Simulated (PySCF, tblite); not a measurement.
# C4H2Cl2O2: geometry, infrared bands and NMR shifts

Aim: predict the infrared bands and NMR shifts of C4H2Cl2O2 (`O=C(Cl)/C=C/C(=O)Cl`).

Programs: tblite 0.8.0 and PySCF 2.14.0, with density-fitted response routines of our own. Each step states its level of theory. These are calculated values for one molecule in the gas phase, unless marked as measured. Atoms count from 0, in the outputs and in this text.

### Step 1. The molecule as given

10 atoms, charge 0, multiplicity 1; geometry from: force field or distance geometry start.

Bonds of the start (Å): O0–C1 1.24, C1–Cl2 1.73, C1–C3 1.49, C3–C4 1.35, C4–C5 1.49, C5–O6 1.23, C5–Cl7 1.75, C3–H8 1.07, C4–H9 1.08.

### Step 2. Relaxing the molecule with GFN2-xTB

What the job is given:

```
{"job": {"kind": "relax", "xc": "GFN2-xTB", "basis": "xTB"}, "charge": 0, "multiplicity": 1}
O     -2.143800    -1.049800     0.642800
C     -1.919400     0.037100     0.096600
Cl    -3.119500     1.186600    -0.371400
C     -0.501800     0.420700    -0.177800
C      0.498900    -0.415300     0.173100
C      1.908500    -0.033600    -0.112500
O      2.152200     1.049600    -0.650900
Cl     3.134000    -1.185900     0.375500
H     -0.327300     1.370200    -0.643300
H      0.327100    -1.374900     0.645300
```

Started as:

```console
> OMP_NUM_THREADS=1 python probes_run.py task.json out
```

This one command runs all jobs of the session in turn.

Standard output:

```text
step      E/eV     max force
  0    -728.33259    3.315
  1    -728.41998    3.616
  2    -728.56551    0.605
  3    -728.58761    0.420
  4    -728.60943    0.293
  5    -728.61479    0.262
  6    -728.62156    0.215
  7    -728.62484    0.184
  8    -728.62775    0.171
  9    -728.63000    0.146
 10    -728.63161    0.116
 11    -728.63269    0.110
 12    -728.63374    0.112
 13    -728.63484    0.108
 14    -728.63531    0.048
 15    -728.63543    0.029
 16    -728.63547    0.020
 17    -728.63549    0.014
 18    -728.63552    0.013
 19    -728.63554    0.012
 20    -728.63555    0.010
 21    -728.63555    0.005
```

Step by step:

```csv
step,energy from step 0 (eV),largest force (eV/Å)
0,0.0000,3.3154
1,-0.0874,3.6157
2,-0.2329,0.6053
3,-0.2550,0.4198
4,-0.2768,0.2928
5,-0.2822,0.2618
6,-0.2890,0.2148
7,-0.2922,0.1841
8,-0.2952,0.1712
9,-0.2974,0.1462
10,-0.2990,0.1162
11,-0.3001,0.1096
12,-0.3012,0.1115
13,-0.3023,0.1076
14,-0.3027,0.0481
15,-0.3028,0.0291
16,-0.3029,0.0204
17,-0.3029,0.0142
18,-0.3029,0.0134
19,-0.3030,0.0122
20,-0.3030,0.0105
21,-0.3030,0.0046
```

Close pairs (by a distance rule), those that changed most:

```csv
bond,before (Å),after (Å),change (Å)
O0–C1,1.237,1.188,-0.049
C5–O6,1.234,1.188,-0.046
C1–Cl2,1.726,1.760,+0.033
C1–C3,1.494,1.469,-0.025
C4–C5,1.488,1.469,-0.019
C3–C4,1.350,1.339,-0.012
C3–H8,1.072,1.080,+0.009
C5–Cl7,1.752,1.760,+0.008
```

The final coordinates are the input of the step that follows.

### Step 3. Vibrational analysis with GFN2-xTB

What the job is given:

```
{"job": {"kind": "ir", "xc": "GFN2-xTB", "basis": "xTB"}, "charge": 0, "multiplicity": 1}
O     -2.248215    -1.037542     0.641482
C     -1.893610    -0.025067     0.130854
Cl    -3.064777     1.186560    -0.376497
C     -0.516613     0.394214    -0.160515
C      0.518477    -0.393672     0.155996
C      1.895273     0.025659    -0.136200
O      2.249036     1.036223    -0.651224
Cl     3.067258    -1.182458     0.377654
H     -0.366499     1.352974    -0.635381
H      0.368553    -1.352237     0.631304
```

Standard output:

```text
mode    cm-1     km/mol
  1      21.6      0.73
  2      61.7      0.00
  3      85.7      3.86
  4     125.3      9.48
  5     224.3      0.00
  6     253.6      0.00
  7     424.2     18.50
  8     454.4      5.07
  9     456.9      0.00
 10     504.1      0.00
 11     648.4     10.85
 12     684.2    226.17
 13     808.3      0.00
 14     813.7      0.00
 15     996.0     27.19
 16     998.8      0.03
 17    1033.8    334.34
 18    1186.4    231.57
 19    1251.6      0.01
 20    1612.9      0.00
 21    1787.9      0.23
 22    1791.2    571.37
 23    3085.0      0.00
 24    3096.2      3.46
```

The strongest bands and the atoms that carry them (share of the mass-weighted mode):

```csv
cm⁻¹,km/mol,atoms
125,9.5,"C3 29 %, C4 29 %, O0 16 %, O6 16 %"
424,18.5,"C4 23 %, C3 23 %"
648,10.8,"C5 39 %, C1 39 %"
684,226.2,"C1 23 %, C5 23 %, C3 12 %, C4 12 %"
996,27.2,"H8 46 %, H9 46 %"
1034,334.3,"C5 18 %, C1 17 %, C4 16 %, C3 16 %"
1186,231.6,"H9 33 %, H8 33 %, C4 12 %, C3 12 %"
1791,571.4,"C1 31 %, C5 29 %, O0 21 %, O6 19 %"
```

### Step 4. NMR shieldings: PBE0/pcSseg-1

Same as in step 3 but for these lines:

```diff
@@ -1,2 +1,2 @@
-{"job": {"kind": "ir", "xc": "GFN2-xTB", "basis": "xTB"}, "charge": 0, "multiplicity": 1}
+{"job": {"kind": "nmr", "xc": "PBE0", "basis": "pcSseg-1"}, "charge": 0, "multiplicity": 1}
 O     -2.248215    -1.037542     0.641482
```

Method: GIAO PBE0/pcSseg-1 NMR shielding, non-relativistic, gas phase.

Standard output:

```text
coarse grid: 11008 points
cycle   1  E = -1223.4384646098  dE =  1.524e+00  |g| = 1.110e+00  |ddm| = 3.234e+00
cycle   2  E = -1222.3862507226  dE =  1.052e+00  |g| = 2.586e+00  |ddm| = 3.119e+00
cycle   3  E = -1223.6756901089  dE = -1.289e+00  |g| = 1.915e-01  |ddm| = 2.370e+00
cycle   4  E = -1223.6821701297  dE = -6.480e-03  |g| = 1.210e-01  |ddm| = 3.687e-01
cycle   5  E = -1223.6854804386  dE = -3.310e-03  |g| = 1.826e-02  |ddm| = 1.378e-01
cycle   6  E = -1223.6855548607  dE = -7.442e-05  |g| = 5.902e-03  |ddm| = 2.262e-02
cycle   7  E = -1223.6855631255  dE = -8.265e-06  |g| = 1.790e-03  |ddm| = 8.467e-03
final grid: 101488 points
cycle   8  E = -1223.7528520185  dE =  4.176e-06  |g| = 1.675e-02  |ddm| = 2.918e-02
cycle   9  E = -1223.7526703658  dE =  1.817e-04  |g| = 3.531e-02  |ddm| = 3.962e-02
cycle  10  E = -1223.7529028887  dE = -2.325e-04  |g| = 1.556e-03  |ddm| = 2.805e-02
cycle  11  E = -1223.7529033685  dE = -4.798e-07  |g| = 4.680e-04  |ddm| = 1.797e-03
cycle  12  E = -1223.7529034207  dE = -5.220e-08  |g| = 7.441e-05  |ddm| = 6.620e-04
cycle  13  E = -1223.7529034219  dE = -1.201e-09  |g| = 3.039e-05  |ddm| = 1.323e-04
cycle  14  E = -1223.7529034222  dE = -2.351e-10  |g| = 6.589e-06  |ddm| = 3.557e-05
converged SCF energy = -1223.7529034222

GIAO shielding tensors (ppm)
atom      isotropic    diamagn.    paramagn.     s11        s22        s33       span
  0 O     -263.359     398.169    -661.528   -690.639   -377.112    277.673    968.312
  1 C       11.467     247.106    -235.639    -89.910     57.469     66.842    156.751
  2 Cl     423.640    1144.821    -721.182     31.124    358.590    881.205    850.081
  3 C       39.870     256.611    -216.740    -59.733     54.411    124.932    184.665
  4 C       39.881     256.603    -216.721    -59.729     54.434    124.938    184.668
  5 C       11.459     247.115    -235.656    -89.918     57.469     66.827    156.745
  6 O     -263.307     398.159    -661.466   -690.491   -377.123    277.692    968.182
  7 Cl     423.686    1144.819    -721.133     31.146    358.694    881.217    850.071
  8 H       24.757      31.353      -6.595     21.764     22.200     30.308      8.544
  9 H       24.758      31.352      -6.593     21.765     22.203     30.307      8.542
```

It took 22 s on 1 thread of Arm Neoverse V1, shared host; peak memory 0.72 GiB.

The references, computed at this level on geometries of the same kind, shield at (ppm): 1H TMS 31.72, 13C TMS 186.9, 17O H2O 336.1, 35Cl HCl 950. Their shielding less the atom's gives the shift. The references are single molecules in the gas phase, so shifts against H2O, NH3 or PH3 are not on the usual liquid scales. Atoms listed in one row are averaged.

```csv
atoms,environment,σ (ppm),δ (ppm),δ scaled to CDCl3
"C1, C5",carbonyl carbon,11.5,175.5,169.3
"C3, C4",β carbon of a C=C–C=O unit,39.9,147.0,141.6
"H8, H9",hydrogen on a β carbon of a C=C–C=O unit,24.76,6.96,6.67
"O0, O6",carbonyl oxygen,-263.3,599.4,–
"Cl2, Cl7",chlorine bonded to C,424,526,–
```

The scaled column applies a straight-line fit of computed shieldings to shifts measured in CDCl3, with any fitted terms for Cl, Br or S neighbours (root-mean-square error 0.16 ppm for H, 1.9 ppm for C).

Charges from the same density, by scheme (e):

```csv
atoms,Mulliken,IAO,Hirshfeld,ESP fit
"O0, O6",-0.28,-0.34,-0.19,-0.32
"C1, C5",0.30,0.35,0.18,0.36
"Cl2, Cl7",-0.09,-0.06,-0.03,-0.10
"C3, C4",-0.09,-0.14,-0.02,-0.05
```

Mayer bond orders: O0–C1 2.06, C1–Cl2 1.00, C1–C3 0.94, C3–C4 1.76, C4–C5 0.94, C5–O6 2.06, C5–Cl7 1.00.

The fields below are evaluated on a grid from the run's orbitals.

Frontier orbitals at PBE0/pcSseg-1, with the share of their density that lies nearest to each atom:

```csv
orbital,energy (eV),lies on
HOMO,-9.21,"O0, O6 about 29 % each; Cl2, Cl7 about 16 % each"
LUMO,-3.90,"C3, C4 about 18 % each; C1, C5 about 13 % each; O0, O6 about 12 % each"
```

ELF in a plane through or near 10 of the atoms.

Ten even steps from ' ' (0.00) to '@' (1.00):
```
                                                        
                                                        
                                                        
              ::------..      ..      ..::::..          
          ..==**##%%##==  ..##@@**    ==****==..        
          ::##%%%%%%%%++  ++@@@@@@....##%%%%##==..      
          ..**%%++##%%--  ##@@@@@@....%%%%**####--..    
            ..**##%%**..  ++%%@@%%::..##::++..%%**::    
      ----..  ::++..--==::++==--==++--##::++--@@##--    
    ::**%%%%****==++++%%==%%**==**%%--%%##**%%%%##--    
    --##%%%%**####==%%**--##%%==%%**++==****%%%%**::    
    --##@@--**--##--++++==--++::====--==::  ..----      
    ::**%%::%%--##  ..%%@@%%++  ..**####**..            
    ..--####**%%%%..::@@@@@@##  ==%%::::%%**..          
      ..==##%%%%##....@@@@@@==  **%%%%%%%%**::          
        ..==++**==    **@@**..  ==##%%##**==..          
          ..::::..      ..      ..------::              
                                                        
                                                        
                                                        
```
The map spans 11.6 Å across and 8.2 Å up, centred on the molecule. Atoms in the plane (x, y in Å): O0 (2.1, -1.5), C1 (1.9, -0.3), Cl2 (3.2, 0.8), C3 (0.6, 0.4), C4 (-0.6, -0.4), C5 (-1.9, 0.3), O6 (-2.1, 1.5), Cl7 (-3.2, -0.8), H8 (0.5, 1.4), H9 (-0.5, -1.4).

On the surface of density 0.002 e/bohr³ the electrostatic potential runs from -0.97 V near O0 to 1.44 V near H8.

### Step 5. Summary of results

| quantity | value |
| --- | --- |
| strongest single infrared mode (GFN2-xTB) | 1791 cm⁻¹, 571 km/mol |
| zero-point energy (GFN2-xTB) | 32.0 kcal/mol |
| 13C shifts against TMS (PBE0/pcSseg-1) | 175.5, 147.0 ppm |
| 1H shifts against TMS (PBE0/pcSseg-1) | 6.96 ppm |
| 17O shifts against H2O (PBE0/pcSseg-1) | 599.4 ppm |
| 35Cl shifts against HCl (PBE0/pcSseg-1) | 526 ppm |
| surface potential, least and greatest | -0.97 V and 1.44 V |

In words: Relaxing lowered the energy by 0.303 eV in 21 steps; the bonded pair that moved most is O0–C1, from 1.237 to 1.188 Å. No mode is imaginary among the 24: a minimum at this level. GFN2-xTB is a fitted tight-binding method: band positions and strengths are rough. Its intensities can rank the bands wrongly. At PBE0/pcSseg-1: Shielding is most anisotropic at O0, O6 (span 968 ppm, paramagnetic term -661 ppm). By nearest atom (PBE0/pcSseg-1), the HOMO sits on O0, O6 about 29 % each; Cl2, Cl7 about 16 % each and the LUMO on C3, C4 about 18 % each; C1, C5 about 13 % each.
